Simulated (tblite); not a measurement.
# CH4Cl2GeS (SMILES [CH3][Ge]([SH])([Cl])[Cl]) at 3 levels

Aim: a comparison of 3 runs (GFN2-xTB, GFN1-xTB, IPEA1-xTB) of CH4Cl2GeS. 

The calculation is run with tblite 0.8.0.

30 further runs of the same task are left out: 30 set aside as unsound or not needed.

### 1 Starting point

CH4Cl2GeS: 9 atoms, total charge 0, spin state singlet. SMILES: `[CH3][Ge]([SH])([Cl])[Cl]`. One bond was lengthened or shortened from a relaxed shape.

Bond lengths: C1–Ge2 2.222 Å, Ge2–S3 2.205 Å, Ge2–Cl4 2.143 Å, Ge2–Cl5 2.151 Å, C1–H6 1.090 Å, C1–H7 1.090 Å, C1–H8 1.090 Å, S3–H9 1.345 Å. Some angles: C1–Ge2–S3 115.9°, C1–Ge2–Cl4 110.0°, C1–Ge2–Cl5 108.3°, S3–Ge2–Cl4 104.6°, S3–Ge2–Cl5 109.8°, Cl4–Ge2–Cl5 108.0°, Ge2–C1–H6 109.1°, Ge2–C1–H7 109.3°, Ge2–C1–H8 109.0°, Ge2–S3–H9 92.7°.

### 2 Energy and forces at GFN2-xTB (run 1)

Contents of run.py:

```python
"""GFN2-xTB energy and gradient with ASE"""
import json
import numpy as np
from ase import Atoms
from tblite.ase import TBLite
from ase.units import kJ, mol as mol_
from ase.units import Debye

mol = Atoms(
    symbols=["C", "Ge", "S", "Cl", "Cl", "H", "H", "H", "H"],
    positions=[
        [-1.543203, -0.256471, 0.180951],
        [0.540600, 0.212500, -0.429700],
        [2.123600, -0.946300, 0.577100],
        [0.805300, -0.208500, -2.513800],
        [0.874000, 2.316100, -0.129900],
        [-1.737503, -1.313771, 0.002051],
        [-1.668003, -0.031671, 1.240451],
        [-2.229903, 0.353829, -0.405349],
        [1.836400, -0.416500, 1.779500],
    ],
)
start = mol.get_positions()

mol.calc = TBLite(method="GFN2-xTB", accuracy=0.1, verbosity=0)
print(f"Potential energy: {mol.get_potential_energy() / (kJ / mol_):.6f} kJ/mol")
print(f"Dipole: {np.linalg.norm(mol.get_dipole_moment()) / Debye:.4f} D")
print("Charges:", np.round(mol.get_charges(), 4))
print("Forces (eV/angstrom):")
for a, F in zip(mol, mol.get_forces()):
    print(f"{a.symbol:<2} {F[0]:11.6f} {F[1]:11.6f} {F[2]:11.6f}")
json.dump(dict(energy=mol.get_potential_energy(), forces=mol.get_forces().tolist(), dipole=mol.get_dipole_moment().tolist(), charges=mol.get_charges().tolist(),
               symbols=mol.get_chemical_symbols(), start=start.tolist(), final=mol.positions.tolist()), open("results.json", "w"))
```

Run with:

```console
python run.py
```

Output:

```text
Potential energy: -48768.466892 kJ/mol
Dipole: 3.0458 D
Charges: [-0.1464  0.3184 -0.2333 -0.1569 -0.164   0.071   0.0671  0.0688  0.1754]
Forces (eV/angstrom):
C     0.870661    0.182005   -0.203461
Ge   -1.751080   -0.079424   -0.094798
S     0.194836   -0.088284    0.624045
Cl   -0.084695    0.084299    0.145322
Cl   -0.014340   -0.088508    0.003222
H     0.182938    0.217508   -0.029107
H     0.173563   -0.000528   -0.220857
H     0.308733   -0.081925    0.042931
H     0.119384   -0.145142   -0.267297
```

Wall time 0.59 s (1 thread of Intel Xeon at 2.50GHz (Skylake/Cascade Lake), shared host).

### 3 Energy and forces at GFN1-xTB (run 2)

Contents of xtb_job.py:

```python
import json
import numpy as np
from tblite.interface import Calculator

symbols = ["C", "Ge", "S", "Cl", "Cl", "H", "H", "H", "H"]
numbers = np.array([6, 32, 16, 17, 17, 1, 1, 1, 1])
positions = np.array([
    [-1.543203, -0.256471, 0.180951],
    [0.540600, 0.212500, -0.429700],
    [2.123600, -0.946300, 0.577100],
    [0.805300, -0.208500, -2.513800],
    [0.874000, 2.316100, -0.129900],
    [-1.737503, -1.313771, 0.002051],
    [-1.668003, -0.031671, 1.240451],
    [-2.229903, 0.353829, -0.405349],
    [1.836400, -0.416500, 1.779500],
]) / 0.5291772  # angstrom to bohr

calc = Calculator("GFN1-xTB", numbers, positions, charge=0, uhf=0)
calc.set("verbosity", 0)
calc.set("accuracy", 0.1)
wfn = calc.singlepoint()

print(f"E(total): {wfn.get('energy') * 2625.4996:.8f} kJ/mol")
eps = np.atleast_2d(wfn.get("orbital-energies")) * 27.211386
occ = np.atleast_2d(wfn.get("orbital-occupations"))
filled = occ.sum(axis=0) if eps.shape[0] == 1 else occ[0]
homo = np.nonzero(filled > 0.5)[0].max()
print(f"HOMO {eps[0, homo]:.4f} eV")
if homo + 1 < eps.shape[1]:
    print(f"LUMO {eps[0, homo + 1]:.4f} eV, gap {eps[0, homo + 1] - eps[0, homo]:.4f} eV")
mu = wfn.get("dipole") * 2.541746
print(f"|mu|: {np.linalg.norm(mu):.4f} D, components " + " ".join(f"{c:.4f}" for c in mu))
q = wfn.get("charges")
g = wfn.get("gradient")
print("atom     charge      dE/dx        dE/dy        dE/dz   (Eh/bohr)")
for i, s in enumerate(symbols):
    print(f"{s:<2}{i + 1:<3} {q[i]:9.4f} {g[i, 0]:12.7f} {g[i, 1]:12.7f} {g[i, 2]:12.7f}")
print(f"gradient norm {np.linalg.norm(g):.6f} Eh/bohr")
out = {k: np.asarray(wfn.get(k)).tolist() for k in ("energy", "gradient", "charges", "dipole", "orbital-energies", "orbital-occupations")}
out.update(symbols=symbols, positions=(positions * 0.529177210903).tolist())
json.dump(out, open("results.json", "w"))
```

Run with:

```console
python xtb_job.py
```

Output:

```text
E(total): -47965.76718638 kJ/mol
HOMO -11.5522 eV
LUMO -6.7666 eV, gap 4.7855 eV
|mu|: 3.1684 D, components -1.4357 -0.9868 2.6465
atom     charge      dE/dx        dE/dy        dE/dz   (Eh/bohr)
C 1     -0.1739   -0.0385738   -0.0095309    0.0114775
Ge2      0.4094    0.0319371    0.0162597   -0.0113389
S 3     -0.1735    0.0138218   -0.0128969   -0.0081374
Cl4     -0.1502    0.0018783   -0.0017956   -0.0033953
Cl5     -0.1680    0.0009100    0.0020908    0.0002969
H 6      0.0388   -0.0011574   -0.0026536   -0.0000741
H 7      0.0357   -0.0013401    0.0004613    0.0027348
H 8      0.0422   -0.0022289    0.0016890   -0.0011983
H 9      0.1396   -0.0052469    0.0063763    0.0096349
gradient norm 0.061309 Eh/bohr
```

Wall time 0.42 s (1 thread of Intel Xeon at 2.50GHz (Skylake/Cascade Lake), shared host).

### 4 Energy and gradient at IPEA1-xTB (run 3)

Contents of job.py:

```python
"""IPEA1-xTB energy and gradient"""
import json
import numpy as np
from tblite.interface import Calculator

symbols = ["C", "Ge", "S", "Cl", "Cl", "H", "H", "H", "H"]
numbers = np.array([6, 32, 16, 17, 17, 1, 1, 1, 1])
positions = np.array([  # bohr
    [-2.916231, -0.484660, 0.341948],
    [1.021586, 0.401567, -0.812015],
    [4.013022, -1.788248, 1.090561],
    [1.521796, -0.394008, -4.750394],
    [1.651621, 4.376795, -0.245475],
    [-3.283405, -2.482667, 0.003876],
    [-3.152069, -0.059850, 2.344113],
    [-4.213906, 0.668640, -0.765999],
    [3.470293, -0.787071, 3.362768],
])

calculator = Calculator("IPEA1-xTB", numbers, positions, charge=0, uhf=0)
calculator.set("verbosity", 0)
calculator.set("accuracy", 0.1)
calculator.add("spin-polarization", 1.0)
wfn = calculator.singlepoint()

print(f"total energy: {wfn.get('energy'):.8f} Eh")
eps = np.atleast_2d(wfn.get("orbital-energies")) * 27.211386
occ = np.atleast_2d(wfn.get("orbital-occupations"))
filled = occ.sum(axis=0) if eps.shape[0] == 1 else occ[0]
homo = np.nonzero(filled > 0.5)[0].max()
print(f"HOMO {eps[0, homo]:.4f} eV")
if homo + 1 < eps.shape[1]:
    print(f"LUMO {eps[0, homo + 1]:.4f} eV, gap {eps[0, homo + 1] - eps[0, homo]:.4f} eV")
mu = wfn.get("dipole") * 2.541746
print(f"|mu|: {np.linalg.norm(mu):.4f} D, components " + " ".join(f"{c:.4f}" for c in mu))
q = wfn.get("charges")
g = wfn.get("gradient")
print("atom     charge      dE/dx        dE/dy        dE/dz   (Eh/bohr)")
for i, s in enumerate(symbols):
    print(f"{s:<2}{i + 1:<3} {q[i]:9.4f} {g[i, 0]:12.7f} {g[i, 1]:12.7f} {g[i, 2]:12.7f}")
print(f"gradient norm {np.linalg.norm(g):.6f} Eh/bohr")
out = {k: np.asarray(wfn.get(k)).tolist() for k in ("energy", "gradient", "charges", "dipole", "orbital-energies", "orbital-occupations")}
out.update(symbols=symbols, positions=(positions * 0.529177210903).tolist())
json.dump(out, open("results.json", "w"))
```

Run with:

```console
python job.py
```

Output:

```text
total energy: -19.56771576 Eh
HOMO -11.9814 eV
LUMO -8.0833 eV, gap 3.8981 eV
|mu|: 4.7843 D, components -2.5770 -1.5858 3.7059
atom     charge      dE/dx        dE/dy        dE/dz   (Eh/bohr)
C 1     -0.0612   -0.0571091   -0.0146531    0.0178754
Ge2     -0.0221    0.0424141    0.0135301   -0.0100368
S 3     -0.0951    0.0165410   -0.0159487   -0.0062843
Cl4     -0.0783    0.0036859   -0.0046972   -0.0176699
Cl5     -0.0877    0.0029888    0.0157282    0.0025998
H 6      0.0644   -0.0022713    0.0024153    0.0014913
H 7      0.0634   -0.0026978   -0.0011518   -0.0022309
H 8      0.0627    0.0002689   -0.0015732    0.0019480
H 9      0.1539   -0.0038206    0.0063504    0.0123075
gradient norm 0.085419 Eh/bohr
```

It took 0.46 s on 1 thread of Intel Xeon at 2.50GHz (Skylake/Cascade Lake), shared host.

### 5 All runs side by side

| run | level | spin polarization | energy (Eh) | dipole moment (D) | largest force (eV/Å) | wall time |
| --- | --- | --- | --- | --- | --- | --- |
| 1 | GFN2-xTB | – | -18.574928 | 3.05 | 1.755 | 0.59 s |
| 2 | GFN1-xTB | – | -18.269196 | 3.17 | 2.127 | 0.42 s |
| 3 | IPEA1-xTB | 1 | -19.567716 | 4.78 | 3.168 | 0.46 s |

### 6 Summary of results

| quantity | value |
| --- | --- |
| run 3: total energy | -19.56772 Eh |
| run 3: dipole moment | 4.78 D |
| run 3: HOMO energy | -11.98 eV |
| run 3: LUMO energy | -8.08 eV |
| run 3: HOMO–LUMO gap | 3.90 eV |
| run 3: largest force on an atom | 3.168 eV/Å |

The dipole moment (its size) runs from 3.05 D (GFN2-xTB) to 4.78 D (IPEA1-xTB). Force-field and semi-empirical energies have zeros of their own, so their totals don't compare. All runs together took 1.5 s, the longest 0.59 s.
